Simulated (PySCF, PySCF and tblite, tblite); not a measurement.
**C6H7NO: a path driven as rotation about a bond, and NMR exchange**

How fast is rotation about a bond in C6H7NO (`C#CC(=O)N(C)C=C`), and when do the exchanging lines merge?

Computed with tblite 0.8.0 (tight binding) and PySCF 2.14.0 (DFT, with response routines of our own); each step states its level. Atoms count from 0 throughout.

## Step 1: The starting structure

15 atoms, charge 0, multiplicity 1; geometry from: force field or distance geometry start.

Bonds of the start (Å): C0–C1 1.22, C0–H8 1.06, C1–C2 1.44, C2–N4 1.42, C2–O3 1.23, C5–H10 1.09, C5–H11 1.09, C5–H9 1.09, C6–C7 1.33, C6–H12 1.09, C7–H13 1.09, C7–H14 1.09, N4–C5 1.47, N4–C6 1.38.

## Step 2: GFN2-xTB relaxation, start minimum

Job settings and geometry (Å):

```
{"job": {"xc": "GFN2-xTB", "basis": "xTB", "kind": "relax"}, "charge": 0, "multiplicity": 1}
C      2.938700    -0.119800     1.516800
C      2.181800    -0.206900     0.568000
C      1.320900    -0.337000    -0.573000
O      1.838700    -0.645600    -1.645900
N     -0.067000    -0.086500    -0.417700
C     -0.896800    -0.224300    -1.623200
C     -0.648700     0.280000     0.780300
C     -1.943200     0.528800     0.987500
H      3.604200    -0.039800     2.343600
H     -1.381100     0.732500    -1.833100
H     -1.649800    -0.999700    -1.451600
H     -0.312400    -0.514400    -2.497900
H      0.009400     0.366500     1.651000
H     -2.693000     0.464900     0.198800
H     -2.306200     0.809300     1.974400
```

Started as:

```
> OMP_NUM_THREADS=1 python ens_run.py task.json out
```

This one command runs the whole study; its stages follow in the order run.

The log of the run:

```text
step      E/eV     max force
  0    -634.22114    1.876
  1    -634.24434    3.771
  2    -634.29942    1.545
  3    -634.33148    0.783
  4    -634.35319    0.401
  5    -634.37838    0.570
  6    -634.38638    0.233
  7    -634.39196    0.163
  8    -634.39578    0.193
  9    -634.39707    0.099
 10    -634.39773    0.086
 11    -634.39825    0.069
 12    -634.39879    0.057
 13    -634.39909    0.045
 14    -634.39936    0.050
 15    -634.39955    0.038
 16    -634.39970    0.027
 17    -634.39978    0.020
 18    -634.39982    0.015
 19    -634.39984    0.013
 20    -634.39986    0.013
 21    -634.39989    0.018
 22    -634.39993    0.023
 23    -634.39998    0.023
 24    -634.40003    0.022
 25    -634.40008    0.018
 26    -634.40012    0.020
 27    -634.40016    0.014
 28    -634.40018    0.012
 29    -634.40021    0.011
 30    -634.40022    0.009
 31    -634.40023    0.007
 32    -634.40024    0.007
 33    -634.40024    0.008
 34    -634.40026    0.009
 35    -634.40027    0.008
 36    -634.40028    0.007
 37    -634.40029    0.008
 38    -634.40029    0.009
 39    -634.40030    0.007
 40    -634.40031    0.005
 41    -634.40031    0.005
 42    -634.40032    0.007
 43    -634.40032    0.005
 44    -634.40032    0.002
```

Relaxing gained 0.179 eV and moved the atoms by 0.06 Å on average (rms).

## Step 3: Relaxed scan, rotation

Job settings and geometry (Å):

```
{"job": {"xc": "GFN2-xTB", "basis": "xTB", "coordinate": [["t", [1, 2, 4, 5], 0.25], ["t", [1, 2, 4, 6], 0.25], ["t", [3, 2, 4, 5], 0.25], ["t", [3, 2, 4, 6], 0.25]], "kind": "drive"}, "charge": 0, "multiplicity": 1}
C      2.888515    -0.112738     1.506396
C      2.080804    -0.184147     0.620962
C      1.284826    -0.328219    -0.576421
O      1.794764    -0.644786    -1.633435
N     -0.056068    -0.087673    -0.434980
C     -0.893854    -0.220244    -1.605152
C     -0.625751     0.272776     0.774597
C     -1.913378     0.519346     0.978580
H      3.556819    -0.036986     2.313468
H     -1.383584     0.728469    -1.830411
H     -1.651046    -0.989249    -1.444132
H     -0.256926    -0.507317    -2.440702
H      0.087987     0.343153     1.583815
H     -2.659202     0.462490     0.207252
H     -2.258319     0.793115     1.958251
```

The log of the run:

```text
point  coordinate     E/eV
  0    -75.700     -634.36274
  1    -61.300     -634.25292
  2    -46.800     -634.07673
  3    -32.000     -633.85586
  4    -16.500     -633.64216
  5      0.000     -633.53944
  6     16.500     -633.63680
  7     31.900     -633.84319
  8     46.700     -634.05139
  9     61.200     -634.21493
 10     75.600     -634.31297
 11     90.000     -634.34231
```

The highest point is number 5, 19.0 kcal/mol above the first.

## Step 4: Nudged elastic band, leg 1

The job, as its differences from that of step 3:

```diff
@@ -1,2 +1,2 @@
-{"job": {"xc": "GFN2-xTB", "basis": "xTB", "coordinate": [["t", [1, 2, 4, 5], 0.25], ["t", [1, 2, 4, 6], 0.25], ["t", [3, 2, 4, 5], 0.25], ["t", [3, 2, 4, 6], 0.25]], "kind": "drive"}, "charge": 0, "multiplicity": 1}
+{"job": {"xc": "GFN2-xTB", "basis": "xTB", "kind": "neb"}, "charge": 0, "multiplicity": 1}
 C      2.888515    -0.112738     1.506396
```

The log of the run:

```text
image   E - E0 / eV
  0       0.0000
  1       0.1358
  2       0.5172
  3       0.8657
  4       0.4188
  5       0.1230
  6       0.0491
```

The highest point is number 3, 20.0 kcal/mol above the first.

## Step 5: Saddle search, leg 1

Job settings and geometry (Å):

```
{"job": {"xc": "GFN2-xTB", "basis": "xTB", "kind": "saddle"}, "charge": 0, "multiplicity": 1}
C      2.958506    -0.997273     1.021290
C      2.227362    -0.372293     0.300639
C      1.303179     0.477859    -0.402514
O      1.611837     1.456198    -1.022870
N     -0.042922     0.044606    -0.193511
C     -0.658156    -0.729461    -1.248401
C     -0.816174     0.807578     0.660580
C     -2.136291     0.753735     0.786722
H      3.602534    -1.549900     1.641892
H     -1.304769    -0.106403    -1.876355
H     -1.254237    -1.533803    -0.813417
H      0.120017    -1.165651    -1.872915
H     -0.223240     1.444624     1.304246
H     -2.760357     0.129885     0.174487
H     -2.627288     1.340300     1.540127
```

The log of the run:

```text
step      E/eV     max force
  0    -633.53458   0.0514
  1    -633.54218   0.2406
  2    -633.53765   0.0578
  3    -633.54110   0.0591
  4    -633.54363   0.0773
  5    -633.54551   0.0591
  6    -633.54769   0.0353
  7    -633.54905   0.0753
  8    -633.54860   0.0112
  9    -633.54938   0.0252
 10    -633.54970   0.0307
 11    -633.54975   0.0014
lowest wavenumbers (cm-1): -152.1 72.9 134.3 139.4 172.1 220.5
```

Point group C1; 1 imaginary mode, 152i cm⁻¹, carried by O3, C5, C1, C6. Steps downhill from it reached both ends.

## Step 6: Saddle search, other pyramid

Job settings and geometry (Å):

```
{"job": {"xc": "GFN2-xTB", "basis": "xTB", "kind": "saddle"}, "charge": 0, "multiplicity": 1}
C      3.072275    -0.963408     0.947207
C      2.255627    -0.311195     0.354673
C      1.264330     0.462049    -0.343508
O      1.502533     1.399237    -1.051909
N     -0.054464    -0.042037    -0.086938
C     -0.544795     0.239210     1.246460
C     -0.360113    -1.255826    -0.685861
C     -1.243609    -2.149050    -0.260021
H      3.785025    -1.535590     1.466355
H     -0.158961    -0.466326     1.991141
H     -1.633049     0.191267     1.234665
H     -0.242375     1.249082     1.523085
H      0.172210    -1.405480    -1.616721
H     -1.791309    -2.045622     0.658258
H     -1.451444    -3.022679    -0.848982
```

The log of the run:

```text
step      E/eV     max force
  0    -633.54175   0.3060
  1    -633.55006   0.0588
  2    -633.55010   0.0110
  3    -633.55011   0.0028
lowest wavenumbers (cm-1): -142.2 69.4 133.6 150.0 173.2 215.4
```

Point group C1; 1 imaginary mode, 142i cm⁻¹, carried by O3, C5, C1, C6. Steps downhill from it reached both ends.

## Step 7: Shieldings, start: PBE0/pcSseg-1

Job settings and geometry (Å):

```
{"job": {"kind": "nmr", "xc": "PBE0", "basis": "pcSseg-1", "pop": false}, "charge": 0, "multiplicity": 1}
C      2.888515    -0.112738     1.506396
C      2.080804    -0.184147     0.620962
C      1.284826    -0.328219    -0.576421
O      1.794764    -0.644786    -1.633435
N     -0.056068    -0.087673    -0.434980
C     -0.893854    -0.220244    -1.605152
C     -0.625751     0.272776     0.774597
C     -1.913378     0.519346     0.978580
H      3.556819    -0.036986     2.313468
H     -1.383584     0.728469    -1.830411
H     -1.651046    -0.989249    -1.444132
H     -0.256926    -0.507317    -2.440702
H      0.087987     0.343153     1.583815
H     -2.659202     0.462490     0.207252
H     -2.258319     0.793115     1.958251
```

The log of the run:

```text
coarse grid: 13008 points
cycle   1  E = -362.0473293966  dE =  1.421e+00  |g| = 9.059e-01  |ddm| = 3.682e+00
cycle   2  E = -361.3625320035  dE =  6.848e-01  |g| = 2.052e+00  |ddm| = 3.337e+00
cycle   3  E = -362.2023360221  dE = -8.398e-01  |g| = 2.255e-01  |ddm| = 2.648e+00
cycle   4  E = -362.2132122798  dE = -1.088e-02  |g| = 9.500e-02  |ddm| = 2.943e-01
cycle   5  E = -362.2150070111  dE = -1.795e-03  |g| = 3.450e-02  |ddm| = 9.662e-02
cycle   6  E = -362.2152688547  dE = -2.618e-04  |g| = 1.503e-02  |ddm| = 3.858e-02
cycle   7  E = -362.2153213255  dE = -5.247e-05  |g| = 3.935e-03  |ddm| = 1.096e-02
cycle   8  E = -362.2153245978  dE = -3.272e-06  |g| = 1.318e-03  |ddm| = 3.680e-03
final grid: 127056 points
cycle   9  E = -362.2739221577  dE = -3.083e-05  |g| = 1.285e-02  |ddm| = 5.983e-02
cycle  10  E = -362.2738148085  dE =  1.073e-04  |g| = 2.658e-02  |ddm| = 3.595e-02
cycle  11  E = -362.2739555161  dE = -1.407e-04  |g| = 2.427e-03  |ddm| = 2.626e-02
cycle  12  E = -362.2739567490  dE = -1.233e-06  |g| = 3.153e-04  |ddm| = 1.847e-03
cycle  13  E = -362.2739567618  dE = -1.282e-08  |g| = 2.245e-04  |ddm| = 4.987e-04
cycle  14  E = -362.2739567729  dE = -1.109e-08  |g| = 8.443e-05  |ddm| = 2.215e-04
cycle  15  E = -362.2739567746  dE = -1.700e-09  |g| = 1.658e-05  |ddm| = 6.588e-05
cycle  16  E = -362.2739567747  dE = -5.571e-11  |g| = 6.404e-06  |ddm| = 1.773e-05
converged SCF energy = -362.2739567747

GIAO shielding tensors (ppm)
atom      isotropic    diamagn.    paramagn.     s11        s22        s33       span
  0 C       95.632     257.918    -162.286     34.497     36.936    215.464    180.967
  1 C      107.984     259.360    -151.377      5.778     19.660    298.513    292.736
  2 C       31.469     241.586    -210.118    -58.207     71.898     80.715    138.922
  3 O     -123.830     397.941    -521.770   -470.265   -226.896    325.673    795.938
  4 N       95.978     334.836    -238.857     -4.117    123.230    168.822    172.940
  5 C      159.178     246.321     -87.143    131.102    164.793    181.639     50.537
  6 C       45.085     253.046    -207.961    -61.041     60.948    135.347    196.388
  7 C       90.985     255.651    -164.666      4.234     94.993    173.729    169.495
  8 H       28.947      33.231      -4.284     24.585     25.176     37.079     12.494
  9 H       29.340      29.985      -0.645     25.218     26.805     35.998     10.780
 10 H       29.341      29.990      -0.649     25.218     26.806     35.998     10.781
 11 H       26.657      29.794      -3.137     21.116     27.796     31.059      9.944
 12 H       23.876      32.418      -8.542     19.695     21.879     30.054     10.359
 13 H       27.198      31.945      -4.748     24.706     25.067     31.821      7.115
 14 H       27.208      29.630      -2.422     25.185     25.977     30.463      5.278
```

Run time: 14 s. Hardware: 1 thread of Intel Xeon 6975P-C, shared host; peak memory 0.77 GiB.

This run: HOMO -6.81 eV, LUMO -1.29 eV; dipole 2.83 D.

## Step 8: Shieldings: PBE0/pcSseg-1

Job settings and geometry (Å):

```
{"job": {"kind": "nmr", "xc": "PBE0", "basis": "pcSseg-1", "pop": false}, "charge": 0, "multiplicity": 1}
C      3.103305    -0.950878     0.951663
C      2.304139    -0.286241     0.348421
C      1.273287     0.450141    -0.338835
O      1.466598     1.391918    -1.051113
N     -0.038295    -0.064753    -0.072689
C     -0.547738     0.233103     1.247504
C     -0.360774    -1.265146    -0.682244
C     -1.260809    -2.146912    -0.264813
H      3.820551    -1.519194     1.468958
H     -0.198487    -0.481768     2.003032
H     -1.636475     0.213237     1.213036
H     -0.227277     1.235446     1.529188
H      0.171455    -1.417237    -1.612503
H     -1.814502    -2.036039     0.649001
H     -1.483097    -3.012048    -0.860699
```

The log of the run:

```text
coarse grid: 13008 points
cycle   1  E = -362.0197167981  dE =  1.375e+00  |g| = 8.806e-01  |ddm| = 3.664e+00
cycle   2  E = -361.5157589728  dE =  5.040e-01  |g| = 1.839e+00  |ddm| = 2.474e+00
cycle   3  E = -362.1710290202  dE = -6.553e-01  |g| = 2.095e-01  |ddm| = 1.915e+00
cycle   4  E = -362.1807152710  dE = -9.686e-03  |g| = 7.354e-02  |ddm| = 2.918e-01
cycle   5  E = -362.1817835393  dE = -1.068e-03  |g| = 2.086e-02  |ddm| = 7.515e-02
cycle   6  E = -362.1818588609  dE = -7.532e-05  |g| = 1.107e-02  |ddm| = 2.027e-02
cycle   7  E = -362.1818870362  dE = -2.818e-05  |g| = 3.131e-03  |ddm| = 8.737e-03
cycle   8  E = -362.1818890881  dE = -2.052e-06  |g| = 1.022e-03  |ddm| = 3.277e-03
final grid: 127056 points
cycle   9  E = -362.2408865815  dE = -2.529e-05  |g| = 1.252e-02  |ddm| = 4.650e-02
cycle  10  E = -362.2407979436  dE =  8.864e-05  |g| = 2.489e-02  |ddm| = 3.353e-02
cycle  11  E = -362.2409179428  dE = -1.200e-04  |g| = 2.677e-03  |ddm| = 2.270e-02
cycle  12  E = -362.2409194475  dE = -1.505e-06  |g| = 4.015e-04  |ddm| = 2.033e-03
cycle  13  E = -362.2409194679  dE = -2.042e-08  |g| = 2.908e-04  |ddm| = 5.762e-04
cycle  14  E = -362.2409194888  dE = -2.090e-08  |g| = 6.031e-05  |ddm| = 2.409e-04
cycle  15  E = -362.2409194896  dE = -8.546e-10  |g| = 1.285e-05  |ddm| = 6.050e-05
converged SCF energy = -362.2409194896

GIAO shielding tensors (ppm)
atom      isotropic    diamagn.    paramagn.     s11        s22        s33       span
  0 C       95.628     257.599    -161.970     32.089     52.121    202.675    170.587
  1 C      106.226     263.311    -157.085      7.475     21.598    289.605    282.129
  2 C       15.201     240.365    -225.164    -91.877     54.092     83.386    175.263
  3 O     -296.854     398.718    -695.572   -765.908   -433.304    308.650   1074.558
  4 N      135.949     332.449    -196.501     69.484    138.024    200.339    130.854
  5 C      154.017     247.432     -93.415    127.846    152.706    181.499     53.653
  6 C       44.928     252.480    -207.551    -66.637     61.498    139.923    206.560
  7 C       97.861     255.242    -157.381      8.692    107.529    177.361    168.670
  8 H       28.683      33.515      -4.832     24.620     25.361     36.069     11.449
  9 H       29.157      30.708      -1.551     25.424     27.707     34.339      8.915
 10 H       28.703      31.092      -2.389     25.070     26.193     34.846      9.776
 11 H       29.064      30.247      -1.183     25.125     27.367     34.700      9.576
 12 H       25.539      30.793      -5.254     22.835     25.335     28.447      5.611
 13 H       27.621      32.404      -4.784     24.947     25.671     32.244      7.297
 14 H       27.436      28.956      -1.519     25.541     25.889     30.879      5.338
```

It took 13 s on 1 thread of Intel Xeon 6975P-C, shared host; peak memory 0.88 GiB.

Key values: HOMO -6.30 eV, LUMO -2.15 eV; dipole 3.12 D.

## Step 9: Shieldings, end: PBE0/pcSseg-1

Job settings and geometry (Å):

```
{"job": {"kind": "nmr", "xc": "PBE0", "basis": "pcSseg-1", "pop": false}, "charge": 0, "multiplicity": 1}
C      3.120119    -1.246108    -0.164331
C      2.193422    -0.511141     0.043099
C      1.238571     0.522062     0.378374
O      1.603162     1.565529     0.882344
N     -0.069414     0.234412     0.089545
C     -0.476881    -1.012490    -0.510525
C     -1.034722     1.187569     0.389141
C     -2.337250     1.070333     0.175889
H      3.898754    -1.922270    -0.365046
H     -0.970587    -0.825409    -1.466962
H     -1.172437    -1.537000     0.148678
H      0.396027    -1.640041    -0.677855
H     -0.609235     2.076631     0.833092
H     -2.795995     0.202396    -0.262549
H     -2.997717     1.873084     0.446525
```

The log of the run:

```text
coarse grid: 13008 points
cycle   1  E = -362.0466521811  dE =  1.419e+00  |g| = 9.046e-01  |ddm| = 3.672e+00
cycle   2  E = -361.3611483558  dE =  6.855e-01  |g| = 2.050e+00  |ddm| = 3.638e+00
cycle   3  E = -362.2015459688  dE = -8.404e-01  |g| = 2.277e-01  |ddm| = 2.942e+00
cycle   4  E = -362.2122827562  dE = -1.074e-02  |g| = 1.005e-01  |ddm| = 3.095e-01
cycle   5  E = -362.2142524778  dE = -1.970e-03  |g| = 3.826e-02  |ddm| = 1.033e-01
cycle   6  E = -362.2145942560  dE = -3.418e-04  |g| = 1.446e-02  |ddm| = 4.269e-02
cycle   7  E = -362.2146415593  dE = -4.730e-05  |g| = 4.508e-03  |ddm| = 1.117e-02
cycle   8  E = -362.2146458919  dE = -4.333e-06  |g| = 1.490e-03  |ddm| = 4.066e-03
final grid: 127056 points
cycle   9  E = -362.2728291900  dE = -1.891e-05  |g| = 1.333e-02  |ddm| = 4.608e-02
cycle  10  E = -362.2727122994  dE =  1.169e-04  |g| = 2.775e-02  |ddm| = 3.886e-02
cycle  11  E = -362.2728651842  dE = -1.529e-04  |g| = 2.443e-03  |ddm| = 2.813e-02
cycle  12  E = -362.2728664422  dE = -1.258e-06  |g| = 2.998e-04  |ddm| = 1.906e-03
cycle  13  E = -362.2728664563  dE = -1.410e-08  |g| = 1.914e-04  |ddm| = 4.453e-04
cycle  14  E = -362.2728664638  dE = -7.462e-09  |g| = 8.243e-05  |ddm| = 2.059e-04
cycle  15  E = -362.2728664654  dE = -1.641e-09  |g| = 1.392e-05  |ddm| = 6.437e-05
cycle  16  E = -362.2728664655  dE = -4.513e-11  |g| = 3.504e-06  |ddm| = 1.399e-05
converged SCF energy = -362.2728664655

GIAO shielding tensors (ppm)
atom      isotropic    diamagn.    paramagn.     s11        s22        s33       span
  0 C       96.595     258.190    -161.595     33.683     40.018    216.083    182.400
  1 C      106.897     257.818    -150.921      4.070     19.312    297.310    293.240
  2 C       32.143     241.055    -208.912    -61.741     76.590     81.581    143.322
  3 O     -116.855     401.114    -517.968   -435.620   -246.795    331.851    767.471
  4 N      102.649     334.288    -231.639    -30.857    166.327    172.476    203.334
  5 C      152.618     247.668     -95.050    134.676    142.746    180.433     45.757
  6 C       48.664     249.829    -201.165    -67.075     57.668    155.400    222.476
  7 C       89.944     256.012    -166.068      2.326     93.548    173.958    171.632
  8 H       28.959      33.164      -4.205     24.652     25.116     37.110     12.458
  9 H       28.842      30.997      -2.155     25.337     26.354     34.834      9.497
 10 H       28.841      31.013      -2.173     25.334     26.358     34.830      9.497
 11 H       27.154      30.585      -3.431     21.703     27.975     31.785     10.082
 12 H       23.761      31.211      -7.449     19.444     23.440     28.399      8.955
 13 H       27.304      32.324      -5.020     24.902     25.032     31.978      7.076
 14 H       27.017      28.196      -1.179     24.876     25.937     30.238      5.362
```

Run time: 15 s. Hardware: 1 thread of Intel Xeon 6975P-C, shared host; peak memory 0.78 GiB.

Key values: HOMO -6.82 eV, LUMO -1.39 eV; dipole 3.88 D.

## Step 10: Single-point energy, saddle of leg 1: PBE0/pcSseg-1

Job settings and geometry (Å):

```
{"job": {"kind": "sp", "xc": "PBE0", "basis": "pcSseg-1", "pop": false}, "charge": 0, "multiplicity": 1}
C      3.072275    -0.963408     0.947207
C      2.255627    -0.311195     0.354673
C      1.264330     0.462049    -0.343508
O      1.502533     1.399237    -1.051909
N     -0.054464    -0.042037    -0.086938
C     -0.649043    -0.737972    -1.209268
C     -0.852035     0.750065     0.726615
C     -2.177688     0.798879     0.730562
H      3.785025    -1.535590     1.466355
H     -1.083395    -0.050982    -1.944510
H     -1.426211    -1.403055    -0.834557
H      0.120557    -1.338084    -1.694453
H     -0.275836     1.323432     1.441814
H     -2.790199     0.251981     0.038002
H     -2.691475     1.396680     1.459914
```

The log of the run:

```text
coarse grid: 13008 points
cycle   1  E = -362.0208906109  dE =  1.367e+00  |g| = 8.785e-01  |ddm| = 3.661e+00
cycle   2  E = -361.5170452411  dE =  5.038e-01  |g| = 1.837e+00  |ddm| = 2.511e+00
cycle   3  E = -362.1706046304  dE = -6.536e-01  |g| = 2.155e-01  |ddm| = 1.902e+00
cycle   4  E = -362.1808888279  dE = -1.028e-02  |g| = 7.335e-02  |ddm| = 2.646e-01
cycle   5  E = -362.1819547110  dE = -1.066e-03  |g| = 1.908e-02  |ddm| = 6.532e-02
cycle   6  E = -362.1820218687  dE = -6.716e-05  |g| = 9.103e-03  |ddm| = 1.989e-02
cycle   7  E = -362.1820395264  dE = -1.766e-05  |g| = 3.281e-03  |ddm| = 7.603e-03
cycle   8  E = -362.1820418571  dE = -2.331e-06  |g| = 1.031e-03  |ddm| = 2.967e-03
final grid: 127056 points
cycle   9  E = -362.2405428209  dE = -2.242e-05  |g| = 1.234e-02  |ddm| = 4.366e-02
cycle  10  E = -362.2404570362  dE =  8.578e-05  |g| = 2.453e-02  |ddm| = 2.990e-02
cycle  11  E = -362.2405730604  dE = -1.160e-04  |g| = 2.710e-03  |ddm| = 2.106e-02
cycle  12  E = -362.2405746156  dE = -1.555e-06  |g| = 3.757e-04  |ddm| = 2.230e-03
cycle  13  E = -362.2405746322  dE = -1.654e-08  |g| = 2.738e-04  |ddm| = 5.334e-04
cycle  14  E = -362.2405746505  dE = -1.835e-08  |g| = 6.406e-05  |ddm| = 2.236e-04
cycle  15  E = -362.2405746515  dE = -9.737e-10  |g| = 1.613e-05  |ddm| = 6.220e-05
converged SCF energy = -362.2405746515
```

Run time: 7 s. Hardware: 1 thread of Intel Xeon 6975P-C, shared host; peak memory 0.62 GiB.

In short: HOMO -6.24 eV, LUMO -2.20 eV; dipole 2.54 D.

[end of part 1 of 2]
